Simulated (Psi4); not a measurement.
**TlF (SMILES [F][Tl]) at CCSD(T)/def2-TZVPPD (core potential)**

What is the energy change on altering one bond length of TlF at CCSD(T)/def2-TZVPPD (core potential)? 

Program for the calculation: Psi4 1.11.

2 further runs of the same task are left out: 1 that didn't finish, 1 set aside as unsound or not needed.

### Step 1. The structure to begin with

TlF: 2 atoms, total charge 0, spin state singlet. As SMILES, `[F][Tl]`. Geometry: the measured bond length.

Bond lengths: F1–Tl2 2.084 Å.

### Step 2. A single-point energy at CCSD(T)/def2-TZVPPD (core potential)

The input, job.json:

```json
{
  "schema_name": "qcschema_input",
  "schema_version": 1,
  "molecule": {
    "schema_name": "qcschema_molecule",
    "schema_version": 2,
    "symbols": ["F", "Tl"],
    "geometry": [0.0, 0.0, 0.0, 0.0, 0.0, 3.93901694],
    "molecular_charge": 0,
    "molecular_multiplicity": 1,
    "fix_symmetry": "c1"
  },
  "driver": "energy",
  "model": {
    "method": "ccsd(t)",
    "basis": "def2-TZVPPD"
  },
  "keywords": {
    "puream": true,
    "e_convergence": 1e-09,
    "d_convergence": 1e-08,
    "scf_type": "pk",
    "num_frozen_docc": 5
  }
}
```

Launch:

```sh
$ psi4 --qcschema job.json -n 1 --memory 1600MB
```

stdout, cut to the lines that bear on the results:

```text
[...]
    !!!  WARNING: ECP capability is in beta. Please check occupations closely.  !!!
[...]
  Running in c1 symmetry.
[...]
  Nuclear repulsion =   47.981514900517290
[...]
  Multiplicity = 1
[...]
  Nalpha       = 15
  Nbeta        = 15
[...]
    Number of basis functions: 96
[...]
   @RHF iter   1:  -270.91794545413222   -1.36932e+00   5.90573e-03 DIIS/ADIIS
[...]
   @RHF iter  11:  -271.04455287380415   -2.44995e-11   6.07247e-09 DIIS
[...]
    Orbital Energies [Eh]
    ---------------------
    Doubly Occupied:
       1A    -26.158219     2A     -5.655459     3A     -3.483979
       4A     -3.483979     5A     -3.475849     6A     -1.425402
       7A     -0.861352     8A     -0.861352     9A     -0.855902
      10A     -0.854194    11A     -0.854194    12A     -0.562083
      13A     -0.513855    14A     -0.513855    15A     -0.387991
[...]
  @RHF Final Energy:  -271.04455287380415
   => Energetics <=
    Nuclear Repulsion Energy =             47.9815149005172898
    One-Electron Energy =                -538.1568083644185663
    Two-Electron Energy =                 219.1307405900971048
    Total Energy =                       -271.0445528738041503
[...]
 Multipole Moments:
 ------------------------------------------------------------------------------------
     Multipole            Electronic (a.u.)      Nuclear  (a.u.)        Total (a.u.)
 ------------------------------------------------------------------------------------
 L = 1.  Multiply by 2.5417464519 to convert [e a0] to [Debye]
 Dipole X            :          0.0000000            0.0000000            0.0000000
 Dipole Y            :          0.0000000            0.0000000            0.0000000
 Dipole Z            :         27.1250256          -25.4273878            1.6976378
 Magnitude           :                                                    1.6976378
[...]
      * MP2 total energy                      = -271.671364184713070
[...]
      * CCSD total energy                     = -271.641694677881674
[...]
      * CCSD(T) total energy                  = -271.658364713541800
[...]
```

The result, in JSON:

```text
{
 "driver": "energy",
 "model": {
  "method": "ccsd(t)",
  "basis": "def2-TZVPPD"
 },
 "success": true,
 "return_result": -271.6583647135418,
 "properties": {
  "calcinfo_nbasis": 96,
  "calcinfo_nmo": 96,
  "calcinfo_nalpha": 15,
  "calcinfo_nbeta": 15,
  "calcinfo_natom": 2,
  "nuclear_repulsion_energy": 47.98151490051729,
  "return_energy": -271.6583647135418,
  "scf_one_electron_energy": -538.1568083644186,
  "scf_two_electron_energy": 219.1307405900971,
  "scf_dipole_moment": [4.949199485301268e-09, 2.0627151397366934e-08, 1.6976378428151904],
  "scf_total_energy": -271.04455287380415,
  "scf_iterations": 11,
  "mp2_same_spin_correlation_energy": -0.19820582820198845,
  "mp2_opposite_spin_correlation_energy": -0.42860548270574866,
  "mp2_singles_energy": -1.6362053939698748e-27,
  "mp2_doubles_energy": -0.6268113109077371,
  "mp2_correlation_energy": -0.6268113109077371,
  "mp2_total_energy": -271.67136418471307,
  "ccsd_same_spin_correlation_energy": -0.1703984936352297,
  "ccsd_opposite_spin_correlation_energy": -0.4267433104411151,
  "ccsd_singles_energy": 0.0,
  "ccsd_doubles_energy": -0.5971418040763448,
  "ccsd_correlation_energy": -0.597141804076345,
  "ccsd_total_energy": -271.6416946778817,
  "ccsd_iterations": 17,
  "ccsd_prt_pr_correlation_energy": -0.6138118397364318,
  "ccsd_prt_pr_total_energy": -271.6583647135418
 }
}
```

It took 52 s on 1 thread of AMD EPYC 7B13 (Zen 3), shared host; peak memory 0.85 GiB.

### Step 3. The distorted shape, same level

The input, ftl.json:

```json
{
  "schema_name": "qcschema_input",
  "schema_version": 1,
  "molecule": {
    "schema_name": "qcschema_molecule",
    "schema_version": 2,
    "symbols": ["F", "Tl"],
    "geometry": [0.0, 0.0, -1.18176291, 0.0, 0.0, 3.93901694],
    "molecular_charge": 0,
    "molecular_multiplicity": 1,
    "fix_symmetry": "c1"
  },
  "driver": "energy",
  "model": {
    "method": "ccsd(t)",
    "basis": "def2-TZVPPD"
  },
  "keywords": {
    "puream": true,
    "e_convergence": 1e-09,
    "d_convergence": 1e-08,
    "scf_type": "pk",
    "num_frozen_docc": 5
  }
}
```

Launch:

```sh
$ psi4 --qcschema ftl.json -n 1 --memory 1600MB
```

stdout, cut to the lines that bear on the results:

```text
[...]
    !!!  WARNING: ECP capability is in beta. Please check occupations closely.  !!!
[...]
  Running in c1 symmetry.
[...]
  Nuclear repulsion =   36.908440811022167
[...]
  Multiplicity = 1
[...]
  Nalpha       = 15
  Nbeta        = 15
[...]
    Number of basis functions: 96
[...]
   @RHF iter   1:  -270.87310957478263   -1.43701e+00   5.93405e-03 ADIIS/DIIS
[...]
   @RHF iter  11:  -271.00308806154032   -6.91216e-11   9.69137e-09 DIIS
[...]
    Orbital Energies [Eh]
    ---------------------
    Doubly Occupied:
       1A    -26.073762     2A     -5.704729     3A     -3.531619
       4A     -3.531619     5A     -3.526545     6A     -1.316422
       7A     -0.906921     8A     -0.906921     9A     -0.900847
      10A     -0.900847    11A     -0.898977    12A     -0.503311
      13A     -0.421227    14A     -0.421227    15A     -0.402031
[...]
  @RHF Final Energy:  -271.00308806154032
   => Energetics <=
    Nuclear Repulsion Energy =             36.9084408110221673
    One-Electron Energy =                -515.9290461990843824
    Two-Electron Energy =                 208.0175173265218973
    Total Energy =                       -271.0030880615403248
[...]
 Multipole Moments:
 ------------------------------------------------------------------------------------
     Multipole            Electronic (a.u.)      Nuclear  (a.u.)        Total (a.u.)
 ------------------------------------------------------------------------------------
 L = 1.  Multiply by 2.5417464519 to convert [e a0] to [Debye]
 Dipole X            :          0.0000000            0.0000000            0.0000000
 Dipole Y            :          0.0000000            0.0000000            0.0000000
 Dipole Z            :         36.6592116          -33.0559774            3.6032342
 Magnitude           :                                                    3.6032342
[...]
      * MP2 total energy                      = -271.632297444697826
[...]
      * CCSD total energy                     = -271.601816623297054
[...]
      * CCSD(T) total energy                  = -271.619059897863963
[...]
```

The result, in JSON:

```text
{
 "driver": "energy",
 "model": {
  "method": "ccsd(t)",
  "basis": "def2-TZVPPD"
 },
 "success": true,
 "return_result": -271.61905989786396,
 "properties": {
  "calcinfo_nbasis": 96,
  "calcinfo_nmo": 96,
  "calcinfo_nalpha": 15,
  "calcinfo_nbeta": 15,
  "calcinfo_natom": 2,
  "nuclear_repulsion_energy": 36.90844081102217,
  "return_energy": -271.61905989786396,
  "scf_one_electron_energy": -515.9290461990844,
  "scf_two_electron_energy": 208.0175173265219,
  "scf_dipole_moment": [2.6278623372402355e-08, 1.1134878011842683e-08, 3.6032342211831505],
  "scf_total_energy": -271.0030880615403,
  "scf_iterations": 11,
  "mp2_same_spin_correlation_energy": -0.19691045666202722,
  "mp2_opposite_spin_correlation_energy": -0.4322989264933579,
  "mp2_singles_energy": -1.85468375319456e-27,
  "mp2_doubles_energy": -0.6292093831553851,
  "mp2_correlation_energy": -0.6292093831553851,
  "mp2_total_energy": -271.6322974446978,
  "ccsd_same_spin_correlation_energy": -0.16811476315850865,
  "ccsd_opposite_spin_correlation_energy": -0.4306137985960951,
  "ccsd_singles_energy": 0.0,
  "ccsd_doubles_energy": -0.5987285617546038,
  "ccsd_correlation_energy": -0.5987285617546038,
  "ccsd_total_energy": -271.60181662329705,
  "ccsd_iterations": 21,
  "ccsd_prt_pr_correlation_energy": -0.6159718363215507,
  "ccsd_prt_pr_total_energy": -271.61905989786396
 }
}
```

Wall time 58 s (1 thread of AMD EPYC 7B13 (Zen 3), shared host); peak memory 0.85 GiB.

### Step 4. Outcome

Level: CCSD(T)/def2-TZVPPD (core potential), 5 core orbitals frozen.

| quantity | value |
| --- | --- |
| first shape: total energy | -271.65836 Eh |
| first shape: HOMO energy (Hartree–Fock orbitals) | -10.56 eV |
| first shape: LUMO energy (Hartree–Fock orbitals) | 0.51 eV |
| first shape: HOMO–LUMO gap (Hartree–Fock orbitals) | 11.07 eV |
| first shape: correlation energy (5 core orbitals frozen) | -613.8 mEh |
| first shape: (T) correction | -16.67 mEh |
| first shape: T1 diagnostic | 0.018 |
| distorted shape: total energy | -271.61906 Eh |
| distorted shape: HOMO energy (Hartree–Fock orbitals) | -10.94 eV |
| distorted shape: LUMO energy (Hartree–Fock orbitals) | -0.21 eV |
| distorted shape: HOMO–LUMO gap (Hartree–Fock orbitals) | 10.73 eV |
| distorted shape: correlation energy (5 core orbitals frozen) | -616.0 mEh |
| distorted shape: (T) correction | -17.24 mEh |
| distorted shape: T1 diagnostic | 0.021 |
| energy change with the F1–Tl2 bond stretched from 2.084 to 2.710 Å | 1.070 eV |

With the F1–Tl2 bond stretched from 2.084 to 2.710 Å the energy rises by 1.07 eV (103 kJ/mol). The first shape isn't relaxed at this level, so the change isn't measured from a minimum. The triples (first shape) make up 2.7 % of the correlation energy. The T1 diagnostic (distorted shape) of 0.021 is above the customary mark for such species, so a single reference may not serve. The triples (distorted shape) make up 2.8 % of the correlation energy.
